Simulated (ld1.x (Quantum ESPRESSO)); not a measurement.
# Scandium: generating and testing a PAW potential

Do these settings give a usable potential? It is generated, then checked for transferability, scattering, ghosts and hardness.

Method: ld1.x (Quantum ESPRESSO) 7.5, PBEsol, scalar-relativistic.

## Step 1: Starting point

The settings as typed:

```
element                 : scandium (Sc, Z = 21)
type                    : PAW
frozen core             : [Ne]
valence charge          : 11
reference configuration : 3s2 3p6 3d1 4s1.5 4p0.5
partial waves           : 3s (bound): rcut 1.40, rcutus 1.50 bohr; 4s (bound): rcut 1.40, rcutus 1.50 bohr; 3p (bound): rcut 2.15, rcutus 2.50 bohr; 4p (bound): rcut 2.15, rcutus 2.50 bohr; 3d (bound): rcut 1.45, rcutus 1.80 bohr; 3d channel at 1.7 Ry: rcut 1.45, rcutus 1.80 bohr
local potential         : all-electron potential smoothed inside 1.75 bohr (lloc = -1)
core correction         : Bessel-smoothed model core inside 1.00 bohr
augmentation charge     : PSQ, inside the norm-conserving radii
```

An earlier all-electron run gives the scale for the radii.

All-electron outer shells of the reference configuration (PBEsol, scalar-relativistic, ld1.x):

```csv
shell,level (eV),outermost node (bohr),outermost maximum (bohr)
2s,-474.32,0.10,0.28
2p,-388.60,–,0.23
3s,-55.53,0.42,0.92
3p,-34.20,0.39,0.97
4s,-4.55,1.33,3.10
3d,-3.82,–,1.10
4p,-1.76,1.49,3.98
```

## Step 2: Generating the potential

The input, Sc.in:

```
 &input
   title='Sc', zed=21., rel=1, dft='PBESOL', iswitch=3,
   config='[Ar] 3d1 4s1.5 4p0.5',
   nld=3, rlderiv=2.70, eminld=-6.0, emaxld=5.0, deld=0.02
 /
 &inputp
   pseudotype=3, lpaw=.true., tm=.true., lloc=-1, rcloc=1.75,
   nlcc=.true., new_core_ps=.true., rcore=1.00,
   which_augfun='PSQ', rmatch_augfun_nc=.true.,
   file_pseudopw='Sc.UPF', file_wfcaegen='ae.wfc', file_wfcncgen='nc.wfc', file_beta='beta', file_chi='chi', file_wfcusgen='us.wfc'
 /
6
3S  1  0   2.00   0.00  1.40  1.50  0.0
4S  2  0   1.50   0.00  1.40  1.50  0.0
3P  2  1   6.00   0.00  2.15  2.50  0.0
4P  3  1   0.50   0.00  2.15  2.50  0.0
3D  3  2   1.00   0.00  1.45  1.80  0.0
3D  3  2   0.00   1.70  1.45  1.80  0.0
 &test
   configts(1)='3s2 3p6 3d1 4s1.5 4p0.5'
 /
```

The run is started by

```console
$ ld1.x < Sc.in > Sc.out
```

Output in Sc.out (without the banner and most projector matrices):

```text
     Program LD1 v.7.5
     --------------------------- All-electron run ----------------------------

     Sc
     scalar relativistic calculation

     atomic number is 21.00
     dft =PBESOL   lsd =0 sic =0 latt =0  beta=0.20 tr2=1.0E-14
     Exchange-correlation= PBESOL
                           (   1   4  10   8   0   0   0)
     mesh =1173 r(mesh) = 100.03074 a.u. xmin = -7.00 dx = 0.01250
     1 Ry =  13.60569312 eV, c = 137.03599908

     n l     nl                  e(Ry)          e(Ha)          e(eV)
     1 0     1S 1( 2.00)      -322.8258      -161.4129     -4392.2688
     2 0     2S 1( 2.00)       -34.8617       -17.4308      -474.3171
     2 1     2P 1( 6.00)       -28.5618       -14.2809      -388.6034
     3 0     3S 1( 2.00)        -4.0817        -2.0409       -55.5350
     3 1     3P 1( 6.00)        -2.5139        -1.2570       -34.2040
     3 2     3D 1( 1.00)        -0.2810        -0.1405        -3.8237
     4 0     4S 1( 1.50)        -0.3342        -0.1671        -4.5466
     4 1     4P 1( 0.50)        -0.1290        -0.0645        -1.7546

     final scf error:  7.2E-15 reached in  24 iterations

     Etot =   -1526.190481 Ry,    -763.095241 Ha,  -20764.879338 eV

     Ekin =    1537.566539 Ry,     768.783269 Ha,   20919.658485 eV
     Encl =   -3626.576122 Ry,   -1813.288061 Ha,  -49342.081807 eV
     Eh   =     638.658468 Ry,     319.329234 Ha,    8689.391124 eV
     Exc  =     -75.839366 Ry,     -37.919683 Ha,   -1031.847140 eV

     normalization and overlap integrals

     s(1S/1S) =  1.000000  <r> =   0.0731  <r2> =    0.0072  r(max) =   0.0476
     s(2S/2S) =  1.000000  <r> =   0.3439  <r2> =    0.1400  r(max) =   0.2845
     s(2P/2P) =  1.000000  <r> =   0.3079  <r2> =    0.1171  r(max) =   0.2329
     s(3S/3S) =  1.000000  <r> =   1.0757  <r2> =    1.3354  r(max) =   0.9213
     s(3P/3P) =  1.000000  <r> =   1.1688  <r2> =    1.6112  r(max) =   0.9685
     s(3D/3D) =  1.000000  <r> =   1.8275  <r2> =    4.5631  r(max) =   1.0974
     s(4S/4S) =  1.000000  <r> =   3.6778  <r2> =   15.5357  r(max) =   3.0971
     s(4P/4P) =  1.000000  <r> =   4.9228  <r2> =   28.3098  r(max) =   3.9768

     ------------------------ End of All-electron run ------------------------

     --------------------- Generating PAW atomic setup --------------------

      Generating local potential from pseudized AE potential:
      Matching radius rcloc =   1.7500

      Local pseudo, rcloc= 1.743 Estimated cut-off energy=     8.12 Ry

      Computing core charge for nlcc:

       r > 1.01 : true rho core
      Core charge pseudized with two Bessel functions
      Integrated core pseudo-charge :   0.62
      Wfc-us  3S rcutus= 1.500  Estimated cut-off energy=    23.02 Ry
      Wfc-us  4S rcutus= 1.500  Estimated cut-off energy=    43.30 Ry
      Wfc-us  3P rcutus= 2.473  Estimated cut-off energy=    14.31 Ry
      Wfc-us  4P rcutus= 2.473  Estimated cut-off energy=    27.19 Ry
      Wfc-us  3D rcutus= 1.787  Estimated cut-off energy=    35.68 Ry
      Wfc-us  3D rcutus= 1.787  Estimated cut-off energy=    60.87 Ry

     Required augmentation: PSQ   radius:    2.500000

     Q pseudized with Bessel functions
     Expected ecutrho=     200.0047 due to l1=  2   l2=  2

     Estimated PAW energy = -154.666929 Ryd

     The PAW screened D coefficients
     3.31449     1.00964     0.00000     0.00000     0.00000     0.00000
     1.00964     0.28724     0.00000     0.00000     0.00000     0.00000
     0.00000     0.00000    -1.94271     0.34797     0.00000     0.00000
     0.00000     0.00000     0.34797    -0.04332     0.00000     0.00000
     0.00000     0.00000     0.00000     0.00000    -0.72526    -0.56302
     0.00000     0.00000     0.00000     0.00000    -0.56302    -0.85732

     The PAW descreened D coefficients (US)
    -0.58234    -0.32420     0.00000     0.00000     0.00000     0.00000
    -0.32420    -0.14578     0.00000     0.00000     0.00000     0.00000
     0.00000     0.00000     3.01151    -0.41742     0.00000     0.00000
     0.00000     0.00000    -0.41742    -2.94608     0.00000     0.00000
     0.00000     0.00000     0.00000     0.00000     0.86793     0.78790
     0.00000     0.00000     0.00000     0.00000     0.78790    -0.00283

     ------------------- End of pseudopotential generation -------------------

     [... the all-electron block is printed once more ...]


     Computing logarithmic derivative in   2.71624
     Computing logarithmic derivative in   2.71624
     Computing the partial wave expansion
     R is outside the sphere for l=    0 j= 0.00
     R is outside the sphere for l=    0 j= 0.00
     R is outside the sphere for l=    1 j= 0.00
     R is outside the sphere for l=    1 j= 0.00
     R is outside the sphere for l=    2 j= 0.00
     R is outside the sphere for l=    2 j= 0.00

     ---------------------- Testing the pseudopotential ----------------------

     Sc
     scalar relativistic calculation

     atomic number is 21.00   valence charge is 11.00
     dft = SLA  PW   PSX  PSC   lsd =0 sic =0 latt =0  beta=0.20 tr2=1.0E-14
     mesh =1173 r(mesh) = 100.03074 xmin = -7.00 dx = 0.01250

     n l     nl             e AE (Ry)        e PS (Ry)    De AE-PS (Ry)
     1 0     3S   1( 2.00)       -4.08175       -4.08168       -0.00006
     2 1     3P   1( 6.00)       -2.51395       -2.51389       -0.00006
     3 2     3D   1( 1.00)       -0.28104       -0.28100       -0.00003
     2 0     4S   1( 1.50)       -0.33417       -0.33416       -0.00001
     3 1     4P   1( 0.50)       -0.12896       -0.12897        0.00000

     eps = 6.7E-15  iter = 14

     Etot =   -1526.190481 Ry,    -763.095241 Ha,  -20764.879338 eV
     Etotps =  -154.666921 Ry,     -77.333460 Ha,   -2104.350661 eV

     Ekin =     111.484539 Ry,      55.742270 Ha,    1516.824426 eV
     Encl =    -262.948235 Ry,    -131.474118 Ha,   -3577.592998 eV
     Ehrt =      72.636253 Ry,      36.318127 Ha,     988.266574 eV
     Ecxc =     -75.839478 Ry,     -37.919739 Ha,   -1031.848663 eV
     (Ecc =      -0.748597 Ry,      -0.374298 Ha,     -10.185181 eV)

     ---------------------- End of pseudopotential test ----------------------
```

It took 2.3 s on 1 thread of Neoverse-V1, shared host. This counts the later configuration tests of the new file too.

All-electron and pseudo partial waves u(r) = r·R(r), from the program's wave files:

| r (bohr) | 4p AE | 4p PS |
| --- | --- | --- |
| 0.125 | -0.0947 | 0.0281 |
| 0.250 | -0.0908 | 0.1075 |
| 0.375 | -0.0067 | 0.2248 |
| 0.500 | 0.0846 | 0.3601 |
| 0.625 | 0.1508 | 0.4907 |
| 0.750 | 0.1847 | 0.5953 |
| 0.875 | 0.1893 | 0.6572 |
| 1.000 | 0.1714 | 0.6671 |
| 1.125 | 0.1381 | 0.6243 |
| 1.250 | 0.0950 | 0.5358 |
| 1.375 | 0.0466 | 0.4150 |
| 1.500 | -0.0039 | 0.2779 |
| 1.625 | -0.0544 | 0.1408 |
| 1.750 | -0.1033 | 0.0167 |
| 1.875 | -0.1497 | -0.0864 |
| 2.000 | -0.1932 | -0.1663 |
| 2.125 | -0.2334 | -0.2252 |
| 2.250 | -0.2703 | -0.2690 |
| 2.375 | -0.3040 | -0.3039 |
| 2.500 | -0.3344 | -0.3344 |
| 2.625 | -0.3616 | -0.3616 |
| 2.750 | -0.3858 | -0.3858 |
| 2.875 | -0.4071 | -0.4071 |
| 3.000 | -0.4255 | -0.4255 |
| 3.125 | -0.4411 | -0.4411 |
| 3.250 | -0.4542 | -0.4542 |

(Part 1 of 2 ends here.)
